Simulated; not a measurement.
# Sn3O: vibrations against volume, part 3 of 4

The task, for Sn3O: derive Grüneisen parameters.

DFT PBEsol, scalar-relativistic, plane waves, PAW. The cell was made up by rule, so the compound may not exist in this form.

## 4. The cell at 1.02 of its volume

input.yaml reads:

```yaml
crystal:
  lattice:
    - [2.8708537059, 1.6574881599, 6.1778210462]
    - [-2.8708537059, 1.6574881599, 6.1778210462]
    - [0.0, -3.3149763198, 6.1778210462]
  atoms:
    - { symbol: Sn, position: [0.0783062744, 0.4216937256, 0.75] }
    - { symbol: Sn, position: [0.75, 0.0783062744, 0.4216937256] }
    - { symbol: Sn, position: [0.4216937256, 0.75, 0.0783062744] }
    - { symbol: Sn, position: [0.9216937256, 0.5783062744, 0.25] }
    - { symbol: Sn, position: [0.25, 0.9216937256, 0.5783062744] }
    - { symbol: Sn, position: [0.5783062744, 0.25, 0.9216937256] }
    - { symbol: O, position: [0.5, 0.5, 0.5] }
    - { symbol: O, position: [0.0, 0.0, 0.0] }
basis:
  ecutwfc: 420
kpoints:
  mp_grid: { grid: [6, 6, 6] }
hamiltonian:
  xc: pbesol
scf:
  occupations: { method: fermi_dirac, width: 0.15 }
output:
  forces: true
  stress: true
  eigenvalues: true
relax:
  adjacent_minimum: "off"
  f_tol: 0.001
  max_steps: 60
  cell: { stress_tol: 0.01, fix: [volume] }
```

The run is started by

```bash
$ dft run input.yaml --threads 2 --pin off --max-ram 6144MiB --backend cpu --events-out ev --progress --plain --runs-dir out
```

Standard output:

```text
Warning: RAYON_NUM_THREADS=2 ignored (pool sized by the plan → 2); use --threads N
band count auto-derived: 59 (N_el = 96.0; filled up to band 48; 58 by the electrons, moments and atoms)
Engine: dft, aarch64-unknown-linux-gnu
Pseudopotentials: kind: paw
Pseudopotential: Sn, paw, valence charge 14, recommended cutoff 420 eV (normal), Sn.paw
Pseudopotential: O, paw, valence charge 6, recommended cutoff 420 eV (normal), O.paw
Functional definition: PBEsol
  exchange = pbesol_x
  correlation = pbesol_c
Crystal: 8 atoms, lattice volume = 176.379 Å³
Basis set: ecut = 420 eV, 3483 PW (Γ), exchange–correlation on 96×96×96 points (8 copies of the dense FFT grid, shifted against one another)
Bands: 59, of which v1, the nominal top of the filled ones, is band 48 counted from 1 (47 counted from 0)
Symmetry: 12 space group operations
Space group: R-3c (ITA 167), of the structure as read, at distance tolerance 5.6e-5 Å
k-points: 32 of 216
Non-local potential: Sn, projectors of the file, l = 0: 2, l = 1: 2, l = 2: 2, l = 3: 2
Non-local potential: O, projectors of the file, l = 0: 2, l = 1: 2, l = 2: 1
PAW form: soft (Blöchl's): semilocal exchange-correlation on the pseudo side does not see the compensation charge
PAW frozen core: Sn, regenerated for the run's functional, and the local potential with it (the file was generated under x = pbe(κ = 0.804, μ = 0.2195149727645171), c = pbe(β = 0.06672455060314922))
PAW frozen core: O, regenerated for the run's functional, and the local potential with it (the file was generated under x = pbe(κ = 0.804, μ = 0.2195149727645171), c = pbe(β = 0.06672455060314922))
PAW one-centre angular grid: Sn, 590 points (default); XC on 64 Gauss nodes
PAW one-centre angular grid: O, 110 points (default); XC on 64 Gauss nodes
Initial density: superposition of atomic densities (neutral atoms: chi_scale 0, normalization atom), corrected by the library's trained network
Initial wavefunctions: pseudopotential atomic-orbital guess
Functional: x = pbesol(κ = 0.804, μ = 0.12345679012345678), c = pbesol(β = 0.046)
SCF iter   1: F=—  HF=-36817.709635 eV  |F-HF|=—  |Δ(HF+E_count)|=         —  Δρ=1.49e-2  dr2=4.98e-1  ethr=1.77e-3  ⟨swp⟩=7.7  Hψ=7879  notcnv=0
preconditioner: auto → Kerker (q_TF=auto, 2.465 Å⁻¹)  [metal: Δε(μ)=0.016 eV  Ē_g=18.348 eV  σ=0.150 eV  W_gap=0.03  n_scr=46 (ndim 8)  ℏωp=27.4 eV  f_vac=0.000  D(μ)=4.26/eV (n_scr^D=22)]
SCF iter   2: F=—  HF=-36817.643677 eV  |F-HF|=—  |Δ(HF+E_count)|=   6.60e-2  Δρ=6.32e-3  dr2=1.16e-1  ethr=5.19e-4  ⟨swp⟩=1.1  Hψ=2180  notcnv=0
SCF iter   3: F=—  HF=-36817.625424 eV  |F-HF|=—  |Δ(HF+E_count)|=   1.83e-2  Δρ=1.12e-3  dr2=4.87e-3  ethr=1.21e-4  ⟨swp⟩=2.0  Hψ=2156  notcnv=0
SCF iter   4: F=—  HF=-36817.624016 eV  |F-HF|=—  |Δ(HF+E_count)|=   1.41e-3  Δρ=3.96e-4  dr2=2.10e-4  ethr=5.07e-6  ⟨swp⟩=3.0  Hψ=3849  notcnv=0
SCF iter   5: F=—  HF=-36817.623899 eV  |F-HF|=—  |Δ(HF+E_count)|=   1.18e-4  Δρ=1.54e-4  dr2=4.50e-5  ethr=2.19e-7  ⟨swp⟩=2.0  Hψ=3365  notcnv=0
SCF iter   6: F=—  HF=-36817.623915 eV  |F-HF|=—  |Δ(HF+E_count)|=   1.61e-5  Δρ=4.04e-5  dr2=3.01e-6  ethr=4.68e-8  ⟨swp⟩=2.7  Hψ=2976  notcnv=0
SCF iter   7: F=—  HF=-36817.623914 eV  |F-HF|=—  |Δ(HF+E_count)|=   1.10e-6  Δρ=7.67e-6  dr2=1.44e-7  ethr=3.14e-9  ⟨swp⟩=2.0  Hψ=3441  notcnv=0
SCF iter   8: F=-36817.623914 eV  HF=-36817.623914 eV  |F-HF|=2.21e-9  |Δ(HF+E_count)|=   1.70e-8  Δρ=1.73e-6  dr2=6.40e-9  ethr=1.04e-10  ⟨swp⟩=6.9  Hψ=6906  notcnv=0
SCF 1 converged in 8 iterations: F = -36817.623914 eV  dr2 = 6.40e-9
relax step   1: F+E_penalty+E_count = -36817.62391380 eV  Δ(F+E_penalty+E_count) = +0.000e0 eV  max|allowed force component| = 4.517e-2 eV/Å  Δτ_max = 0.0000 Å  P = -1.305 GPa  Ω = 176.379 Å³  fix = [volume]  reactions: volume -1.305 GPa  (8 SCF iters, dr2 threshold 1.00e-7 eV, accepted)
Basis set: ecut = 420 eV, 3495 PW (Γ), exchange–correlation on 96×96×96 points (8 copies of the dense FFT grid, shifted against one another)
Initial density: handed on by an earlier stage of this run
Initial wavefunctions: those handed on with the density
iter 1 solved again at ethr=6.18e-6 eV; its pass at ethr=3.10e-3 eV (dr2=5.93e-3 eV) is discarded
SCF iter   1: F=—  HF=-36817.621166 eV  |F-HF|=—  |Δ(HF+E_count)|=         —  Δρ=1.62e-3  dr2=5.97e-3  ethr=6.18e-6  ⟨swp⟩=2.1  Hψ=7934  notcnv=0
preconditioner: auto → Kerker (q_TF=auto, 2.465 Å⁻¹)  [metal: Δε(μ)=0.031 eV  Ē_g=18.440 eV  σ=0.150 eV  W_gap=0.05  n_scr=46 (ndim 8)  ℏωp=27.4 eV  f_vac=0.000  D(μ)=4.28/eV (n_scr^D=22)]
SCF iter   2: F=—  HF=-36817.620239 eV  |F-HF|=—  |Δ(HF+E_count)|=   9.28e-4  Δρ=7.79e-4  dr2=1.67e-3  ethr=6.18e-6  ⟨swp⟩=1.0  Hψ=1888  notcnv=0
SCF iter   3: F=—  HF=-36817.619922 eV  |F-HF|=—  |Δ(HF+E_count)|=   3.16e-4  Δρ=1.72e-4  dr2=9.66e-5  ethr=1.74e-6  ⟨swp⟩=2.1  Hψ=2260  notcnv=0
SCF iter   4: F=—  HF=-36817.619925 eV  |F-HF|=—  |Δ(HF+E_count)|=   2.33e-6  Δρ=5.55e-5  dr2=5.72e-6  ethr=1.01e-7  ⟨swp⟩=2.0  Hψ=2374  notcnv=0
SCF iter   5: F=—  HF=-36817.619923 eV  |F-HF|=—  |Δ(HF+E_count)|=   1.34e-6  Δρ=1.48e-5  dr2=3.86e-7  ethr=5.95e-9  ⟨swp⟩=2.1  Hψ=3316  notcnv=0
SCF iter   6: F=-36817.619923 eV  HF=-36817.619923 eV  |F-HF|=2.80e-9  |Δ(HF+E_count)|=   4.48e-8  Δρ=3.93e-6  dr2=2.48e-8  ethr=1.33e-10  ⟨swp⟩=7.2  Hψ=7432  notcnv=0
SCF 2 converged in 6 iterations: F = -36817.619923 eV  dr2 = 2.48e-8
relax step   2: F+E_penalty+E_count = -36817.61992331 eV  Δ(F+E_penalty+E_count) = +3.990e-3 eV  max|allowed force component| = 8.873e-2 eV/Å  Δτ_max = 0.0305 Å  P = -0.896 GPa  Ω = 176.379 Å³  energy of the carried Pulay correction = +1.737e-14 eV  fix = [volume]  (6 SCF iters, dr2 threshold 1.27e-7 eV, rejected (line search))
iter 1 solved again at ethr=1.88e-6 eV; its pass at ethr=3.10e-3 eV (dr2=1.80e-3 eV) is discarded
SCF iter   1: F=—  HF=-36817.626014 eV  |F-HF|=—  |Δ(HF+E_count)|=         —  Δρ=9.48e-4  dr2=1.84e-3  ethr=1.88e-6  ⟨swp⟩=2.3  Hψ=8867  notcnv=0
preconditioner: auto → Kerker (q_TF=auto, 2.465 Å⁻¹)  [metal: Δε(μ)=0.041 eV  Ē_g=18.417 eV  σ=0.150 eV  W_gap=0.07  n_scr=46 (ndim 8)  ℏωp=27.4 eV  f_vac=0.000  D(μ)=4.22/eV (n_scr^D=22)]
SCF iter   2: F=—  HF=-36817.625731 eV  |F-HF|=—  |Δ(HF+E_count)|=   2.83e-4  Δρ=4.40e-4  dr2=4.57e-4  ethr=1.88e-6  ⟨swp⟩=1.0  Hψ=1888  notcnv=0
SCF iter   3: F=—  HF=-36817.625642 eV  |F-HF|=—  |Δ(HF+E_count)|=   8.89e-5  Δρ=1.01e-4  dr2=3.41e-5  ethr=4.76e-7  ⟨swp⟩=2.0  Hψ=2111  notcnv=0
SCF iter   4: F=—  HF=-36817.625640 eV  |F-HF|=—  |Δ(HF+E_count)|=   2.46e-6  Δρ=3.02e-5  dr2=1.83e-6  ethr=3.55e-8  ⟨swp⟩=3.0  Hψ=3858  notcnv=0
SCF iter   5: F=—  HF=-36817.625652 eV  |F-HF|=—  |Δ(HF+E_count)|=   1.25e-5  Δρ=9.13e-6  dr2=1.34e-7  ethr=1.90e-9  ⟨swp⟩=2.7  Hψ=3522  notcnv=0
SCF iter   6: F=—  HF=-36817.625652 eV  |F-HF|=—  |Δ(HF+E_count)|=   7.52e-9  Δρ=1.96e-6  dr2=7.07e-9  ethr=1.39e-10  ⟨swp⟩=2.8  Hψ=3541  notcnv=0
SCF iter   7: F=—  HF=-36817.625652 eV  |F-HF|=—  |Δ(HF+E_count)|=  1.38e-10  Δρ=3.00e-7  dr2=1.20e-10  ethr=7.37e-12  ⟨swp⟩=2.9  Hψ=3803  notcnv=0
SCF iter   8: F=—  HF=-36817.625652 eV  |F-HF|=—  |Δ(HF+E_count)|=  5.09e-11  Δρ=6.74e-8  dr2=9.08e-12  ethr=1.00e-12  ⟨swp⟩=1.0  Hψ=1888  notcnv=0
SCF iter   9: F=-36817.625652 eV  HF=-36817.625652 eV  |F-HF|=0.00e0  |Δ(HF+E_count)|=  1.46e-11  Δρ=1.58e-8  dr2=5.63e-13  ethr=1.00e-12  ⟨swp⟩=5.8  Hψ=7396  notcnv=0
SCF 3 converged in 9 iterations: F = -36817.625652 eV  dr2 = 5.63e-13
relax step   3: F+E_penalty+E_count = -36817.62565225 eV  Δ(F+E_penalty+E_count) = -1.738e-3 eV  max|allowed force component| = 2.586e-3 eV/Å  Δτ_max = 0.0122 Å  P = -1.148 GPa  Ω = 176.379 Å³  energy of the carried Pulay correction = +6.361e-17 eV  fix = [volume]  reactions: volume -1.148 GPa  (9 SCF iters, accepted)
Basis set: ecut = 420 eV, 3471 PW (Γ), exchange–correlation on 96×96×96 points (8 copies of the dense FFT grid, shifted against one another)
iter 1 solved again at ethr=5.39e-8 eV; its pass at ethr=3.10e-3 eV (dr2=5.17e-5 eV) is discarded
SCF iter   1: F=—  HF=-36817.625763 eV  |F-HF|=—  |Δ(HF+E_count)|=         —  Δρ=1.46e-4  dr2=6.91e-5  ethr=5.39e-8  ⟨swp⟩=3.0  Hψ=9049  notcnv=0
preconditioner: auto → Kerker (q_TF=auto, 2.465 Å⁻¹)  [metal: Δε(μ)=0.042 eV  Ē_g=18.422 eV  σ=0.150 eV  W_gap=0.07  n_scr=46 (ndim 8)  ℏωp=27.4 eV  f_vac=0.000  D(μ)=4.20/eV (n_scr^D=22)]
SCF iter   2: F=—  HF=-36817.625763 eV  |F-HF|=—  |Δ(HF+E_count)|=   7.50e-7  Δρ=9.16e-5  dr2=2.93e-5  ethr=5.39e-8  ⟨swp⟩=1.0  Hψ=1888  notcnv=0
SCF iter   3: F=—  HF=-36817.625752 eV  |F-HF|=—  |Δ(HF+E_count)|=   1.03e-5  Δρ=1.64e-5  dr2=9.75e-7  ethr=3.05e-8  ⟨swp⟩=2.0  Hψ=2349  notcnv=0
SCF iter   4: F=—  HF=-36817.625770 eV  |F-HF|=—  |Δ(HF+E_count)|=   1.73e-5  Δρ=6.23e-6  dr2=5.98e-8  ethr=1.02e-9  ⟨swp⟩=2.2  Hψ=2759  notcnv=0
iter 5 did not close the SCF: its close was put off for the readings that it lacked (scf_convergence_deferred on its scf_iter line)
SCF iter   5: F=-36817.625770 eV  HF=-36817.625770 eV  |F-HF|=2.91e-9  |Δ(HF+E_count)|=  6.11e-10  Δρ=1.90e-6  dr2=7.50e-9  ethr=6.23e-11  ⟨swp⟩=2.1  Hψ=3028  notcnv=0
SCF iter   6: F=-36817.625770 eV  HF=-36817.625770 eV  |F-HF|=1.82e-10  |Δ(HF+E_count)|=  8.88e-10  Δρ=4.22e-7  dr2=5.31e-10  ethr=7.81e-12  ⟨swp⟩=2.1  Hψ=6319  notcnv=0
SCF 4 converged in 6 iterations: F = -36817.625770 eV  dr2 = 5.31e-10
relax step   4: F+E_penalty+E_count = -36817.62576954 eV  Δ(F+E_penalty+E_count) = -1.173e-4 eV  max|allowed force component| = 1.652e-3 eV/Å  Δτ_max = 0.0010 Å  P = -1.133 GPa  Ω = 176.379 Å³  fix = [volume]  reactions: volume -1.133 GPa  (6 SCF iters, dr2 threshold 1.07e-8 eV, accepted)
iter 1 solved again at ethr=5.79e-9 eV; its pass at ethr=3.10e-3 eV (dr2=5.56e-6 eV) is discarded
SCF iter   1: F=—  HF=-36817.625779 eV  |F-HF|=—  |Δ(HF+E_count)|=         —  Δρ=5.01e-5  dr2=7.92e-6  ethr=5.79e-9  ⟨swp⟩=3.0  Hψ=9068  notcnv=0
preconditioner: auto → Kerker (q_TF=auto, 2.465 Å⁻¹)  [metal: Δε(μ)=0.043 eV  Ē_g=18.422 eV  σ=0.150 eV  W_gap=0.07  n_scr=46 (ndim 8)  ℏωp=27.4 eV  f_vac=0.000  D(μ)=4.19/eV (n_scr^D=22)]
SCF iter   2: F=—  HF=-36817.625784 eV  |F-HF|=—  |Δ(HF+E_count)|=   5.12e-6  Δρ=3.30e-5  dr2=3.63e-6  ethr=5.79e-9  ⟨swp⟩=1.0  Hψ=1888  notcnv=0
SCF iter   3: F=—  HF=-36817.625783 eV  |F-HF|=—  |Δ(HF+E_count)|=   1.10e-6  Δρ=4.94e-6  dr2=6.73e-8  ethr=3.78e-9  ⟨swp⟩=2.0  Hψ=2402  notcnv=0
SCF iter   4: F=—  HF=-36817.625783 eV  |F-HF|=—  |Δ(HF+E_count)|=   1.36e-8  Δρ=2.05e-6  dr2=6.88e-9  ethr=7.01e-11  ⟨swp⟩=2.1  Hψ=2572  notcnv=0
iter 5 did not close the SCF: its close was put off for the readings that it lacked (scf_convergence_deferred on its scf_iter line)
SCF iter   5: F=-36817.625783 eV  HF=-36817.625783 eV  |F-HF|=2.69e-10  |Δ(HF+E_count)|=  8.00e-11  Δρ=5.15e-7  dr2=5.83e-10  ethr=7.17e-12  ⟨swp⟩=2.1  Hψ=3239  notcnv=0
SCF iter   6: F=-36817.625783 eV  HF=-36817.625783 eV  |F-HF|=1.46e-11  |Δ(HF+E_count)|=  8.73e-11  Δρ=1.38e-7  dr2=5.54e-11  ethr=1.00e-12  ⟨swp⟩=3.0  Hψ=6355  notcnv=0
SCF 5 converged in 6 iterations: F = -36817.625783 eV  dr2 = 5.54e-11
relax step   5: F+E_penalty+E_count = -36817.62578296 eV  Δ(F+E_penalty+E_count) = -1.342e-5 eV  max|allowed force component| = 1.041e-4 eV/Å  Δτ_max = 0.0001 Å  P = -1.131 GPa  Ω = 176.379 Å³  energy of the carried Pulay correction = +1.272e-16 eV  fix = [volume]  reactions: volume -1.131 GPa  (6 SCF iters, dr2 threshold 1.25e-9 eV, accepted)
Initial wavefunctions: pseudopotential atomic-orbital guess (no wavefunctions were taken with the density)
iter 1 solved again at ethr=1.94e-7 eV; its pass at ethr=3.10e-3 eV (dr2=1.86e-4 eV) is discarded
SCF iter   1: F=—  HF=-36817.625762 eV  |F-HF|=—  |Δ(HF+E_count)|=         —  Δρ=3.63e-5  dr2=1.33e-7  ethr=1.94e-7  ⟨swp⟩=3.0  Hψ=11904  notcnv=0
SCF iter   2: F=—  HF=-36817.625786 eV  |F-HF|=—  |Δ(HF+E_count)|=   2.39e-5  Δρ=1.86e-5  dr2=3.59e-8  ethr=1.38e-10  ⟨swp⟩=3.0  Hψ=3808  notcnv=0
SCF iter   3: F=—  HF=-36817.625786 eV  |F-HF|=—  |Δ(HF+E_count)|=   4.25e-7  Δρ=1.35e-6  dr2=1.36e-9  ethr=3.74e-11  ⟨swp⟩=2.0  Hψ=2465  notcnv=0
SCF iter   4: F=—  HF=-36817.625786 eV  |F-HF|=—  |Δ(HF+E_count)|=  4.22e-10  Δρ=4.42e-7  dr2=1.80e-10  ethr=1.42e-12  ⟨swp⟩=2.2  Hψ=3445  notcnv=0
SCF iter   5: F=—  HF=-36817.625786 eV  |F-HF|=—  |Δ(HF+E_count)|=  2.18e-11  Δρ=7.86e-8  dr2=6.40e-12  ethr=1.00e-12  ⟨swp⟩=1.0  Hψ=1888  notcnv=0
SCF iter   6: F=-36817.625786 eV  HF=-36817.625786 eV  |F-HF|=1.46e-11  |Δ(HF+E_count)|=  7.28e-12  Δρ=2.80e-8  dr2=1.61e-12  ethr=1.00e-12  ⟨swp⟩=7.4  Hψ=8189  notcnv=0
SCF 6 converged in 6 iterations: F = -36817.625786 eV  dr2 = 1.61e-12
relax step   6: F+E_penalty+E_count = -36817.62578636 eV  Δ(F+E_penalty+E_count) = -3.392e-6 eV  max|allowed force component| = 8.105e-5 eV/Å  Δτ_max = 0.0000 Å  P = -1.130 GPa  Ω = 176.379 Å³  fix = [volume]  reactions: volume -1.130 GPa  stress off target by 8.75e-3 GPa on what of the cell is left free  SCF on the basis re-selected at this cell (its energy is not comparable with the rows above)  (6 SCF iters)
basis re-selected at this cell: Δ(F+E_penalty+E_count) = -3.392e-6 eV, ΔP = +0.001 GPa vs the last step (what re-selecting the basis moved, of the pressure what is left beyond the Pulay correction that the steps carried, after the strain that the cell walked since its last selection, with what the two solves' SCF thresholds leave and, on support functions, any second-order correction that the steps lacked; it is no measure of the basis error at this ecutwfc). This SCF's stress stands 8.75e-3 GPa from its target on what of the cell is left free (relax.cell.stress_tol is 1.00e-2 GPa) and its largest allowed force component is 8.11e-5 eV/Å (relax.f_tol is 1.00e-3 eV/Å): within both
SCF converged after 6 iterations
Free energy (F): -36817.625786 eV
Harris-Foulkes:  -36817.625786 eV  (|F-HF|=1.46e-11)
Internal energy: -36817.319122 eV  (E = F + TS)
E sigma→0 (E₀):  -36817.472454 eV
Entropy (-TS):   -0.306665 eV (-38.333 meV/atom)
Fermi energy:    10.620308 eV
--- Per-component energies (eV) ---
  E_band       = -491.925142
  E_kinetic    = 1463.549990
  E_local      = -5680.943385  (includes V_loc(G=0)·N_el)
  E_nonlocal   = -88.776699
  E_hartree    = 3381.156000
  E_xc         = -2423.727885
  E_vxc        = -770.414530  (∫ρ·V_xc dr)
  E_paw        = -24681.462569  (= ΣΔE_a)
  E_vpaw       = -2177.657096  (= ΣTr[D̂ρ^β])
  E_aug_tail   = 0.004639  (compensation charges beyond the density's cutoff)
  E_ewald      = -8788.898827
  E_core_change = 1.779614  (= ΣΔE_core)
  E_smearing   = -0.306665  (= −TS)
  E_closure    = -0.000000  (closes the sum)
  Σ components = -36817.625786   (vs F -36817.625786, Δ=0.00e0)
--- Forces (eV/Å), atoms counted from 1 ---
  atom   1  Sn     0.00008105    -0.00000000    -0.00000000
  atom   2  Sn    -0.00004053     0.00007019    -0.00000000
  atom   3  Sn    -0.00004053    -0.00007019     0.00000000
  atom   4  Sn    -0.00008105     0.00000000     0.00000000
  atom   5  Sn     0.00004053    -0.00007019     0.00000000
  atom   6  Sn     0.00004053     0.00007019    -0.00000000
  atom   7  O      0.00000000     0.00000000     0.00000000
  atom   8  O      0.00000000     0.00000000     0.00000000
  max |Σ_I F_I| component: 6.94e-18 eV/Å
--- Stress (GPa, compression-positive) ---
       -1.134861       0.000000       0.000000
        0.000000      -1.134861       0.000000
        0.000000       0.000000      -1.121735
  P = ⅓ Tr σ = -1.1305 GPa (-11.305 kbar)
--- Band table (eV; the first three rows and the last of 32) ---
  k-point 0: bands = ["-11.0980", "-11.0181", "-10.9878", "-10.9759", "-10.9759", "-10.9708", "-10.9564", "-10.9564", "-10.9448", "-10.9279", "-10.9279", "-10.9159", "-10.9159", "-10.9076", "-10.8897", "-10.8897", "-10.8795", "-10.8795", "-10.8663", "-10.8615", "-10.8612", "-10.8585", "-10.8500", "-10.8500", "-10.8485", "-10.8485", "-10.8462", "-10.8462", "-10.8174", "-10.8174", "-7.7931", "-7.6667", "1.0086", "1.7005", "3.8395", "3.8395", "5.2361", "5.2361", "5.2717", "5.4893", "5.4893", "6.6013", "6.9251", "8.3484", "8.3484", "9.3362", "9.3362", "10.1031", "10.3453", "11.1044", "11.1044", "11.5264", "11.6443", "13.2498", "13.2498", "14.9001", "14.9001", "15.6234", "17.1985"]
  k-point 1: bands = ["-11.1010", "-11.0373", "-10.9867", "-10.9721", "-10.9677", "-10.9671", "-10.9558", "-10.9548", "-10.9435", "-10.9416", "-10.9311", "-10.9227", "-10.9191", "-10.9140", "-10.9103", "-10.8963", "-10.8877", "-10.8864", "-10.8767", "-10.8694", "-10.8673", "-10.8655", "-10.8469", "-10.8432", "-10.8377", "-10.8271", "-10.8221", "-10.8182", "-10.8160", "-10.8007", "-7.7810", "-7.6710", "1.0680", "1.8387", "3.4442", "3.7698", "4.5523", "4.5711", "5.4167", "5.6867", "6.1709", "6.9162", "7.4480", "8.2425", "8.4495", "8.6605", "9.4505", "10.2761", "10.5690", "10.6062", "11.9113", "11.9258", "12.8787", "12.9515", "13.4044", "14.5033", "14.7011", "15.8017", "16.1330"]
  k-point 2: bands = ["-11.1022", "-11.0707", "-11.0004", "-11.0000", "-10.9753", "-10.9681", "-10.9573", "-10.9520", "-10.9466", "-10.9424", "-10.9377", "-10.9241", "-10.9162", "-10.9020", "-10.9013", "-10.8905", "-10.8900", "-10.8888", "-10.8783", "-10.8701", "-10.8699", "-10.8662", "-10.8539", "-10.8427", "-10.8293", "-10.8209", "-10.8112", "-10.7953", "-10.7891", "-10.7869", "-7.7502", "-7.6862", "1.2950", "2.2327", "2.5700", "3.6898", "3.6987", "4.0546", "5.7776", "5.9438", "6.8997", "7.3514", "7.4439", "7.9714", "8.0434", "8.6299", "9.5393", "10.7407", "11.1505", "11.6084", "11.9076", "13.0887", "13.1186", "13.3957", "14.1194", "14.4748", "14.6945", "15.3382", "15.4990"]
  k-point 31: bands = ["-11.0769", "-11.0769", "-10.9789", "-10.9789", "-10.9654", "-10.9654", "-10.9654", "-10.9654", "-10.9137", "-10.9137", "-10.9137", "-10.9137", "-10.9021", "-10.9021", "-10.8876", "-10.8876", "-10.8876", "-10.8876", "-10.8749", "-10.8749", "-10.8562", "-10.8562", "-10.8562", "-10.8562", "-10.8523", "-10.8523", "-10.8310", "-10.8310", "-10.8310", "-10.8310", "-7.7309", "-7.7309", "1.2163", "1.2163", "4.1295", "4.1295", "4.1295", "4.1295", "6.0639", "6.0639", "7.4575", "7.4575", "7.4575", "7.4575", "8.8206", "8.8206", "9.9163", "9.9163", "9.9163", "9.9163", "9.9368", "9.9368", "13.7050", "13.7050", "13.7050", "13.7050", "14.0247", "14.0247", "17.7541"]
--- Relaxed structure (5 steps of the walk, 4 accepted, 1 SCFs on fresh bases) ---
  F+E_penalty+E_count = -36817.62578636 eV   max|allowed force component| = 8.105e-5 eV/Å   (the final SCF, on the basis selected at the relaxed cell)
  cell:  # Å, volume = 176.3795 Å³
    - [2.8629865478466763, 1.652946054085556, 6.211819578826035]
    - [-2.8629865478466763, 1.652946054085556, 6.211819578826035]
    - [2.311378542919726e-33, -3.3058921081711117, 6.211819578826035]
  atoms:
    - { symbol: Sn, position: [0.08062616958192326, 0.41937383041807685, 0.7500000000000002] }
    - { symbol: Sn, position: [0.75, 0.08062616958192331, 0.41937383041807685] }
    - { symbol: Sn, position: [0.41937383041807696, 0.7500000000000001, 0.08062616958192326] }
    - { symbol: Sn, position: [0.9193738304180769, 0.5806261695819234, 0.25] }
    - { symbol: Sn, position: [0.25000000000000006, 0.9193738304180767, 0.5806261695819234] }
    - { symbol: Sn, position: [0.5806261695819234, 0.2500000000000001, 0.919373830418077] }
    - { symbol: O, position: [0.5, 0.5, 0.5000000000000001] }
    - { symbol: O, position: [-4.720730676118598e-20, 4.7207306761186007e-20, -5.3099627710702966e-36] }
```

It took 63 s on 2 threads of Arm Neoverse V2, shared host; peak memory 0.63 GiB.

Step by step:

```
step  E - E(step 1) (eV/cell)  largest force component (eV/Å)  pressure (GPa)  volume (Å³)
   1                   0.0000                          0.0452           -1.30       176.38
   2                   0.0040                          0.0887           -0.90       176.38
   3                  -0.0017                          0.0026           -1.15       176.38
   4                  -0.0019                          0.0017           -1.13       176.38
   5                  -0.0019                          0.0001           -1.13       176.38
   6                  -0.0019                          0.0001           -1.13       176.38
```

Step 1 is the start. Step 6 repeats the geometry before it on a plane-wave basis chosen anew for that cell, so its energy need not be comparable with the rows above. Step 2 was tried and not accepted.

Lengths and angles in the start's conventional setting:

|  | before | after | change |
| --- | --- | --- | --- |
| a (Å) | 5.742 | 5.726 | -0.3 % |
| b (Å) | 5.742 | 5.726 | -0.3 % |
| c (Å) | 18.533 | 18.635 | +0.6 % |
| volume (Å³/atom) | 22.05 | 22.05 | 0.0 % |
| shortest distance (Å) | 2.471 | 2.467 | -0.2 % |
| space group (0.01 Å) | R-3c | R-3c | same |

The run keeps the 12 symmetry operations of the start, so it could not have lowered the symmetry.

(Continued in part 4 of 4.)
